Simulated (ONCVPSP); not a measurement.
**Pseudopotential generation for I: ONCV, BLYP**

Task: generate the file, and judge it by its errors in other configurations, its logarithmic derivatives, its ghosts and its cutoff.

The numbers are computed with ONCVPSP 4.0.1 (BLYP, fully relativistic, spin-unpolarised reference atom).

**1. Starting point**

Typed settings, in words:

| Item | Value |
| --- | --- |
| element | iodine (I, Z = 53) |
| type | optimised norm-conserving Vanderbilt (ONCV) |
| frozen core | [Kr] 4d10 |
| valence charge | 7 |
| reference configuration | 5s2 5p5 |
| partial waves | 5s: rc 1.45 bohr, ncon 4, nbas 8, qcut 4.3 1/bohr, 2 projectors, debl 2.3 Ha; 5p: rc 1.65 bohr, ncon 4, nbas 8, qcut 4.7 1/bohr, 2 projectors, debl 1.2 Ha |
| local potential | polynomial inside 1.40 bohr (lpopt 4, dvloc0 6 Ha) |
| core correction | Teter function, fcfact 2, rcfact 1.1 |

The outer shells as boxes (Hund's rule for the drawing; the calculation is spin-unpolarised):

```
[Kr] core
4d [↑↓][↑↓][↑↓][↑↓][↑↓]
5s [↑↓]
5p [↑↓][↑↓][↑ ]
```

**2. The generation run**

I.dat reads:

```
# ATOM AND REFERENCE CONFIGURATION
# atsym  z   nc   nv     iexc    psfile
  I 53.00    9    2  -106131      upf
#
#   n    l    f
    1    0    2.00
    2    0    2.00
    2    1    6.00
    3    0    2.00
    3    1    6.00
    3    2   10.00
    4    0    2.00
    4    1    6.00
    4    2   10.00
    5    0    2.00
    5    1    5.00
#
# PSEUDOPOTENTIAL AND OPTIMIZATION
# lmax
    1
#
#   l,   rc,      ep,       ncon, nbas, qcut
    0    1.45    0.00    4    8    4.30
    1    1.65    0.00    4    8    4.70
#
# LOCAL POTENTIAL
# lloc, lpopt,  rc(5),   dvloc0
    4    4    1.40    6.00
#
# VANDERBILT-KLEINMAN-BYLANDER PROJECTORs
# l, nproj, debl
    0    2    2.30
    1    2    1.20
#
# MODEL CORE CHARGE
# icmod, fcfact, rcfact
    3    2.00    1.10
#
# LOG DERIVATIVE ANALYSIS
# epsh1, epsh2, depsh
   -2.00    5.00    0.02
#
# OUTPUT GRID
# rlmax, drl
    6.00    0.01
#
# TEST CONFIGURATIONS
# ncnf
    4
# nvcnf
#   n    l    f
    2
    5    0    2.00
    5    1    4.00
#
    2
    5    0    2.00
    5    1    3.00
#
    2
    5    0    2.00
    5    1    2.00
#
    2
    5    0    1.00
    5    1    5.00
#
```

Launch:

```
oncvpspr.x < I.dat > I.out
```

The output, I.out (without the consistency checks and plot data):

```text
ONCVPSP  (Optimized Norm-Conservinng Vanderbilt PSeudopotential)
relativistic version 4.0.1

#   n    l    f        energy (Ha)
    1    0    2.00    -1.2114594D+03
    2    0    2.00    -1.8710522D+02
    2    1    6.00    -1.6457688D+02    -1.7556038D+02
    3    0    2.00    -3.7749854D+01
    3    1    6.00    -3.0910580D+01    -3.2976916D+01
    3    2   10.00    -2.2063512D+01    -2.2498087D+01
    4    0    2.00    -6.6186315D+00
    4    1    6.00    -4.5499503D+00    -4.9533604D+00
    4    2   10.00    -1.8119642D+00    -1.8750337D+00
    5    0    2.00    -6.3431879D-01
    5    1    5.00    -2.4265644D-01    -2.7973119D-01

Reference configufation results
  iterations    23
  all-electron total energy (Ha)   -7.11969484D+03

Begin loop to  construct optimized pseudo wave functions
and semi-local pseudopoentials for all angular momenta

   Wellstate for l =  0  n =  7 kap= -1
     eigenvalue =   1.6657
     asymptotic potential =   2.1657
     half-point radius =  4.1703

Calculating optimized projector #   1

 for l=   0

    Fraction of norm inside rc  0.213088
    Optimizing pswf for qcut=   4.29 a_B^-1,  ecut=   9.20 Ha
    Residual kinetic energy error=  5.42D-03 Ha

    Energy error per electron        Cutoff
         Ha          eV             Ha
         0.01000     0.27211        6.25
         0.00100     0.02721       71.28
         0.00010     0.00272       87.45
         0.00001     0.00027      136.76

Calculating optimized projector #   2

 for l=   0

    Fraction of norm inside rc  0.070561
    Optimizing pswf for qcut=   4.29 a_B^-1,  ecut=   9.20 Ha
    Residual kinetic energy error=  3.47D-03 Ha

    Energy error per electron        Cutoff
         Ha          eV             Ha
         0.01000     0.27211        7.96
         0.00100     0.02721       10.64
         0.00010     0.00272       44.69
         0.00001     0.00027      112.62

   Wellstate for l =  1  n =  6 kap= -2
     eigenvalue =   0.9573
     asymptotic potential =   1.4573
     half-point radius =  3.7468

Calculating optimized projector #   1

 for l=   1

    Fraction of norm inside rc  0.162380
    Optimizing pswf for qcut=   4.69 a_B^-1,  ecut=  11.02 Ha
    Residual kinetic energy error=  1.24D-03 Ha

    Energy error per electron        Cutoff
         Ha          eV             Ha
         0.01000     0.27211        3.60
         0.00100     0.02721       18.40
         0.00010     0.00272       71.07
         0.00001     0.00027       94.44

Calculating optimized projector #   2

 for l=   1

    Fraction of norm inside rc  0.136064
    Optimizing pswf for qcut=   4.69 a_B^-1,  ecut=  11.02 Ha
    Residual kinetic energy error=  8.70D-03 Ha

    Energy error per electron        Cutoff
         Ha          eV             Ha
         0.01000     0.27211       10.62
         0.00100     0.02721       32.40
         0.00010     0.00272       94.52
         0.00001     0.00027      117.08

   Wellstate for l =  1  n =  6 kap=  1
     eigenvalue =   0.9203

Calculating optimized projector #   1

 for l=   1

    Fraction of norm inside rc  0.196350
    Optimizing pswf for qcut=   4.69 a_B^-1,  ecut=  11.02 Ha
    Residual kinetic energy error=  4.26D-04 Ha

    Energy error per electron        Cutoff
         Ha          eV             Ha
         0.01000     0.27211        4.96
         0.00100     0.02721        8.96
         0.00010     0.00272       63.55
         0.00001     0.00027       79.28

Calculating optimized projector #   2

 for l=   1

    Fraction of norm inside rc  0.144809
    Optimizing pswf for qcut=   4.69 a_B^-1,  ecut=  11.02 Ha
    Residual kinetic energy error=  9.11D-03 Ha

    Energy error per electron        Cutoff
         Ha          eV             Ha
         0.01000     0.27211        8.57
         0.00100     0.02721       65.23
         0.00010     0.00272       97.15
         0.00001     0.00027      118.48

Construct Vanderbilt / Kleinmman-Bylander projectors

B matrix Hermiticity error, ll=  0  kap= -1
   1   2   -1.7442D-04

  Orthonormal projector coefficients -1.3755E+01  3.1257E+00

B matrix Hermiticity error, ll=  1  kap= -2
   1   2    7.9251D-05

  Orthonormal projector coefficients -1.2957E+01  2.0609E+00

B matrix Hermiticity error, ll=  1  kap=  1
   1   2    8.6995D-05

  Orthonormal projector coefficients  7.8614E+01  1.7390E+00

 Orthonormal scalar projector coefficients, l =  1
  2.5086E+01 -7.4661E+00  1.8990E+00  8.0255E-04

 Orthonormal spin-orbit projector coefficients, l =  1
 -5.4093E+01 -6.9425E+00  2.1654E-01 -1.4041E-02

Model core correction analysis
  based on d2Exc/dn_idn_j

d2excae - all-electron derivatives

   -1.832243D-02   -1.454810D-02
   -1.454813D-02   -1.451364D-02

d2excps - pseudofunction derivatives with no core correction

   -3.155803D-02   -2.249233D-02
   -2.249370D-02   -2.089380D-02

rms 2nd derivative error    9.248385E-03

rmatch, rhocmatch    1.5172    1.2993

Teter function model core charge with specified parameters

d2excps - pseudofunction derivatives with core correction

   -2.968963D-02   -2.195822D-02
   -2.195904D-02   -2.077461D-02

rms 2nd derivative error    8.340334E-03

Pseudoatom total energy  -11.429957

Diagnostic tests using Vanderbilt-Kleinman-Bylander pseudopotentials
  relativistic with J = L +/- 1/2 projectors

   l  kap   rcore       rmatch      e in        delta e    norm test   slope test

   0  -1   1.4549954   1.4991723  -0.6343188   0.0000023   1.0000893   1.0000685
run_diag_r: lschvkbbe ERROR   2   0  -1  60  1.66568121E+00  1.44911309E+00
   0  -1   1.4549954   1.4991723   1.6656812  -0.2165681   0.2300229   0.2768852

   1  -2   1.6596527   1.7100433  -0.2426564   0.0000005   1.0000504   1.0000344
   1   1   1.6596527   1.7100433  -0.2797312   0.0000116   1.0000522   1.0000495
run_diag_r: lschvkbbe ERROR   2   1  -2  60  9.57343560E-01  8.11609204E-01
   1  -2   1.6596527   1.7100433   0.9573436  -0.1457344   0.0618217   0.0819386
   1   1   1.6596527   1.7100433   0.9258460   0.0000197   1.0002249   1.0002249

Diagnostic tests using Vanderbilt-Kleinman-Bylander pseudopotentials
  relativistic with scalar and spin-orbit non-local projectors

   l  kap   rcore       rmatch      e in        delta e    norm test   slope test

   0  -1   1.4549954   1.4991723  -0.6343188   0.0000023   1.0000893   1.0000685
run_diag_r: lschvkbbe ERROR   2   0  -1  60  1.66568121E+00  1.44911309E+00
   0  -1   1.4549954   1.4991723   1.6656812  -0.2165681   0.2300229   0.2768852

   1  -2   1.6596527   1.7100433  -0.2426564   0.0000963   1.0002201   0.9994706
   1   1   1.6596527   1.7100433  -0.2797312  -0.0002298   0.9996945   1.0018007
run_diag_r: lschvkbbe ERROR   2   1  -2  60  9.57343560E-01  8.11609204E-01
   1  -2   1.6596527   1.7100433   0.9573436  -0.1457344   0.0609627   0.0809290
   1   1   1.6596527   1.7100433   0.9258460  -0.0010298   1.0001730   1.0001730

Ghost test for J = L + 1/2

 Testing for bound ghosts
   n   l    E NL Schr. Eq   E Basis Diag.   E Cutoff

       0                       -7.140642    122.56  WARNING - GHOST(-)
   1   0       -0.634316       -0.622807    122.56

       1                       -3.479573    108.92  WARNING - GHOST(-)
   2   1       -0.242656       -0.220491    108.92

 Testing for highly-localized positive-energy ghosts
       l    <radius>/rc     E Basis Diag.   E Cutoff

Ghost test for J = L - 1/2

 Testing for bound ghosts
   n   l    E NL Schr. Eq   E Basis Diag.   E Cutoff

       0                       -7.140642    122.56  WARNING - GHOST(-)
   1   0       -0.634316       -0.622807    122.56

   2   1       -0.279720       -0.262822    108.92

 Testing for highly-localized positive-energy ghosts
       l    <radius>/rc     E Basis Diag.   E Cutoff

       1        0.458239       22.369683    108.92  WARNING - GHOST(+)

       1        0.735286       41.637083    108.92  WARNING - GHOST(+)

       1        0.416691       68.648962    108.92  WARNING - GHOST(+)

       1        0.639876      136.438940    108.92  WARNING - GHOST(+)

Test configuration 0

   n   l kap    f        eae           eps        diff
   1   0  -1  2.0000-1211.45940025
   2   0  -1  2.0000 -187.10522419
   2   1  -2  4.0000 -164.57688048
   2   1   1  2.0000 -175.56038317
   3   0  -1  2.0000  -37.74985388
   3   1  -2  4.0000  -30.91058000
   3   1   1  2.0000  -32.97691610
   3   2  -3  6.0000  -22.06351157
   3   2   2  4.0000  -22.49808717
   4   0  -1  2.0000   -6.61863150
   4   1  -2  4.0000   -4.54995030
   4   1   1  2.0000   -4.95336037
   4   2  -3  6.0000   -1.81196424
   4   2   2  4.0000   -1.87503371
   5   0  -1  2.0000   -0.63431879   -0.63431644    2.35E-06
   5   1  -2  3.3333   -0.24265644   -0.24265591    5.29E-07
   5   1   1  1.6667   -0.27973119   -0.27971961    1.16E-05

    Total energies and differences
      AE_ref= -7.11969484E+03  AE_tst= -7.11969484E+03  dif=  0.00E+00
      PS_ref= -1.14299566E+01  PS_tst= -1.14299566E+01  dif= -3.55E-15
      PSP excitation error=  3.55E-15

Test configuration 1

   n   l kap    f        eae           eps        diff
   1   0  -1  2.0000-1211.81499776
   2   0  -1  2.0000 -187.45900833
   2   1  -2  4.0000 -164.93085566
   2   1   1  2.0000 -175.91444450
   3   0  -1  2.0000  -38.10273046
   3   1  -2  4.0000  -31.26346050
   3   1   1  2.0000  -33.32984514
   3   2  -3  6.0000  -22.41641199
   3   2   2  4.0000  -22.85100197
   4   0  -1  2.0000   -6.96967113
   4   1  -2  4.0000   -4.90069957
   4   1   1  2.0000   -5.30424587
   4   2  -3  6.0000   -2.16162592
   4   2   2  4.0000   -2.22480074
   5   0  -1  2.0000   -0.95888066   -0.95883522    4.54E-05
   5   1  -2  2.6667   -0.54468975   -0.54432087    3.69E-04
   5   1   1  1.3333   -0.58697059   -0.58664163    3.29E-04

    Total energies and differences
      AE_ref= -7.11969484E+03  AE_tst= -7.11929109E+03  dif=  4.04E-01
      PS_ref= -1.14299566E+01  PS_tst= -1.10263667E+01  dif=  4.04E-01
      PSP excitation error=  1.54E-04

Test configuration 2

   n   l kap    f        eae           eps        diff
   1   0  -1  2.0000-1212.22169653
   2   0  -1  2.0000 -187.86239996
   2   1  -2  4.0000 -165.33458400
   2   1   1  2.0000 -176.31832804
   3   0  -1  2.0000  -38.50440564
   3   1  -2  4.0000  -31.66513926
   3   1   1  2.0000  -33.73161826
   3   2  -3  6.0000  -22.81814297
   3   2   2  4.0000  -23.25276079
   4   0  -1  2.0000   -7.36776397
   4   1  -2  4.0000   -5.29820085
   4   1   1  2.0000   -5.70202124
   4   2  -3  6.0000   -2.55711194
   4   2   2  4.0000   -2.62047624
   5   0  -1  2.0000   -1.31795472   -1.31751533    4.39E-04
   5   1  -2  2.0000   -0.87968294   -0.87848742    1.20E-03
   5   1   1  1.0000   -0.92742663   -0.92635343    1.07E-03

    Total energies and differences
      AE_ref= -7.11969484E+03  AE_tst= -7.11856632E+03  dif=  1.13E+00
      PS_ref= -1.14299566E+01  PS_tst= -1.03022968E+01  dif=  1.13E+00
      PSP excitation error=  8.57E-04

Test configuration 3

   n   l kap    f        eae           eps        diff
   1   0  -1  2.0000-1212.67200449
   2   0  -1  2.0000 -188.30773238
   2   1  -2  4.0000 -165.78041402
   2   1   1  2.0000 -176.76439016
   3   0  -1  2.0000  -38.94709400
   3   1  -2  4.0000  -32.10783001
   3   1   1  2.0000  -34.17445620
   3   2  -3  6.0000  -23.26092677
   3   2   2  4.0000  -23.69558795
   4   0  -1  2.0000   -7.80485899
   4   1  -2  4.0000   -5.73434626
   4   1   1  2.0000   -6.13860364
   4   2  -3  6.0000   -2.99020844
   4   2   2  4.0000   -3.05385394
   5   0  -1  2.0000   -1.70406996   -1.70234887    1.72E-03
   5   1  -2  1.3333   -1.24086806   -1.23787795    2.99E-03
   5   1   1  0.6667   -1.29430733   -1.29156830    2.74E-03

    Total energies and differences
      AE_ref= -7.11969484E+03  AE_tst= -7.11749117E+03  dif=  2.20E+00
      PS_ref= -1.14299566E+01  PS_tst= -9.22905933E+00  dif=  2.20E+00
      PSP excitation error=  2.77E-03

Test configuration 4

   n   l kap    f        eae           eps        diff
   1   0  -1  2.0000-1211.86706429
   2   0  -1  2.0000 -187.51015966
   2   1  -2  4.0000 -164.98176232
   2   1   1  2.0000 -175.96532227
   3   0  -1  2.0000  -38.15453769
   3   1  -2  4.0000  -31.31521634
   3   1   1  2.0000  -33.38161574
   3   2  -3  6.0000  -22.46815338
   3   2   2  4.0000  -22.90274042
   4   0  -1  2.0000   -7.02032985
   4   1  -2  4.0000   -4.95084047
   4   1   1  2.0000   -5.35459449
   4   2  -3  6.0000   -2.20987432
   4   2   2  4.0000   -2.27320869
   5   0  -1  1.0000   -0.98648096   -0.98640449    7.65E-05
   5   1  -2  3.3333   -0.56544399   -0.56543878    5.21E-06
   5   1   1  1.6667   -0.60915203   -0.60912076    3.13E-05

    Total energies and differences
      AE_ref= -7.11969484E+03  AE_tst= -7.11888778E+03  dif=  8.07E-01
      PS_ref= -1.14299566E+01  PS_tst= -1.06229152E+01  dif=  8.07E-01
      PSP excitation error=  1.29E-05
```

Wall time 5.8 s (1 thread, shared host).

Densities times 4π (e/bohr³); a dash where the program caps the true core:

```
r (bohr)  pseudo valence  true core  model core
   0.082        0.002634          –       2.579
   0.248         0.03526          –       2.423
   0.413          0.1157          –       2.139
   0.578           0.235          –       1.771
   0.742          0.4284          –       1.374
   0.908          0.6807          –        0.99
   1.072          0.8986          –      0.6647
   1.238            1.09      5.334      0.4089
   1.402           1.249      2.327       0.231
   1.568           1.298      1.008      0.1165
   1.733           1.212     0.4434     0.05184
   1.898           1.046     0.1977     0.01959
   2.062          0.8595     0.0897    0.005922
```

**3. The configuration tests of the same run**

Energies count from the reference configuration 5s2 5p5; the error is all-electron less pseudo.

| valence configuration | charge | ΔE all-electron (eV) | error AE − PS (meV) |
| --- | --- | --- | --- |
| 5s2 5p4 | +1 | 10.986 | +4.2 |
| 5s2 5p3 | +2 | 30.709 | +23 |
| 5s2 5p2 | +3 | 59.965 | +75 |
| 5s1 5p5 | +1 | 21.961 | +0.4 |

**4. Scattering by logarithmic derivatives**

Taken from the files of the generation run. The phase is arctan(r·R′/R) of the radial function R, unwrapped, with energies in Ha. A pole is an energy at which the radial function vanishes at the test radius. The pseudo phase is shifted by a multiple of π to meet the all-electron one at the reference energy. Levels narrower than the energy grid can be missing from the poles. The last column is the largest difference on the grid between −0.5 and +0.5 Ha.

```tsv
channel	radius (bohr)	reference (Ha)	poles AE	poles PS	window around the reference with phases within 0.05 rad (Ha)	largest difference near zero (rad)
s	1.47	-0.63	none	none	the whole range	0.000
p3/2	1.68	-0.24	4.19	4.27	the whole range	0.000
p1/2	1.68	-0.28	3.83	3.46	below 3.9	0.000
```

Phases (rad) along the scan:

```csv
E (Ha),s AE,s PS,p1/2 AE,p1/2 PS
-1.98,0.850,0.850,1.050,1.042
-1.62,0.687,0.687,0.942,0.936
-1.26,0.452,0.452,0.775,0.772
-0.90,0.128,0.128,0.508,0.506
-0.54,-0.248,-0.248,0.092,0.092
-0.18,-0.587,-0.587,-0.400,-0.400
0.18,-0.840,-0.840,-0.788,-0.788
0.54,-1.016,-1.016,-1.033,-1.033
0.90,-1.139,-1.139,-1.186,-1.186
1.26,-1.227,-1.227,-1.287,-1.287
1.62,-1.294,-1.294,-1.359,-1.360
1.98,-1.345,-1.345,-1.413,-1.414
2.34,-1.387,-1.387,-1.455,-1.458
2.70,-1.421,-1.421,-1.489,-1.496
3.06,-1.450,-1.450,-1.518,-1.531
3.42,-1.475,-1.475,-1.544,-1.566
3.78,-1.496,-1.497,-1.568,-1.606
4.14,-1.516,-1.516,-1.590,-1.660
4.50,-1.534,-1.534,-1.611,-1.753
4.86,-1.550,-1.551,-1.633,-2.013
```

**5. Convergence and ghost test**

From the same output: the cutoffs (Ha) at which the residual kinetic energy of the hardest occupied pseudo-wave falls to 1 and 0.1 mHa per electron are 71 Ha and 87 Ha.

The program's own ghost test: GHOST(-) flagged for s at -194.3 eV, p3/2 at -94.7 eV; GHOST(+) flagged for p1/2 at 608.7 eV, p1/2 at 1133.0 eV, p1/2 at 1868.0 eV, p1/2 at 3712.7 eV.

Cutoff (Ha) at which the first wave of each channel reaches a given error (Ha per electron):

| error | s | p |
| --- | --- | --- |
| 1.0e-02 | 6.2 | 3.6 |
| 3.2e-03 | 28.2 | 6.4 |
| 1.0e-03 | 71.3 | 18.4 |
| 3.2e-04 | 80.5 | 61.5 |
| 1.0e-04 | 87.5 | 71.1 |
| 3.2e-05 | 109.5 | 77.1 |
| 1.0e-05 | 136.8 | 94.4 |

**6. Results**

```
                                                quantity                                                                                       value
  cutoffs for 1 and 0.1 mHa per electron, occupied waves                                                                             71 Ha and 87 Ha
                                            bound ghosts                                                          s at -194.31 eV, p3/2 at -94.68 eV
                                          GHOST(+) flags  p1/2 at 609 eV, p1/2 at 1133 eV, p1/2 at 1868 eV (1 near or above the test basis's cutoff)
                            largest test error (AE − PS)                                                                        +75 meV, for 5s2 5p2
largest phase difference near zero energy, channels read                                                                                   0.000 rad
 rms error of d²Exc/dn², without and with the model core                                                                           9.25 and 8.34 mHa
```

**Reading.** It has a bound ghost (s, p3/2), a state that the atom doesn't have, and that rules the file out. The worst unpolarised test, 5s2 5p2, is off by 75 meV on 60.0 eV; by total energies transferability rates as fair. That test lies far up in energy; among those under 40 eV, nearer to bonding, the largest error is 23 meV. By its cutoff, 71 Ha for the looser tolerance, it is very hard. At the looser tolerance the 5s wave is the slowest; 5p needs 18 Ha. Near zero energy the phases of the channels with partial waves agree within 0.001 rad. The program also flags highly localised states, GHOST(+) (p1/2).
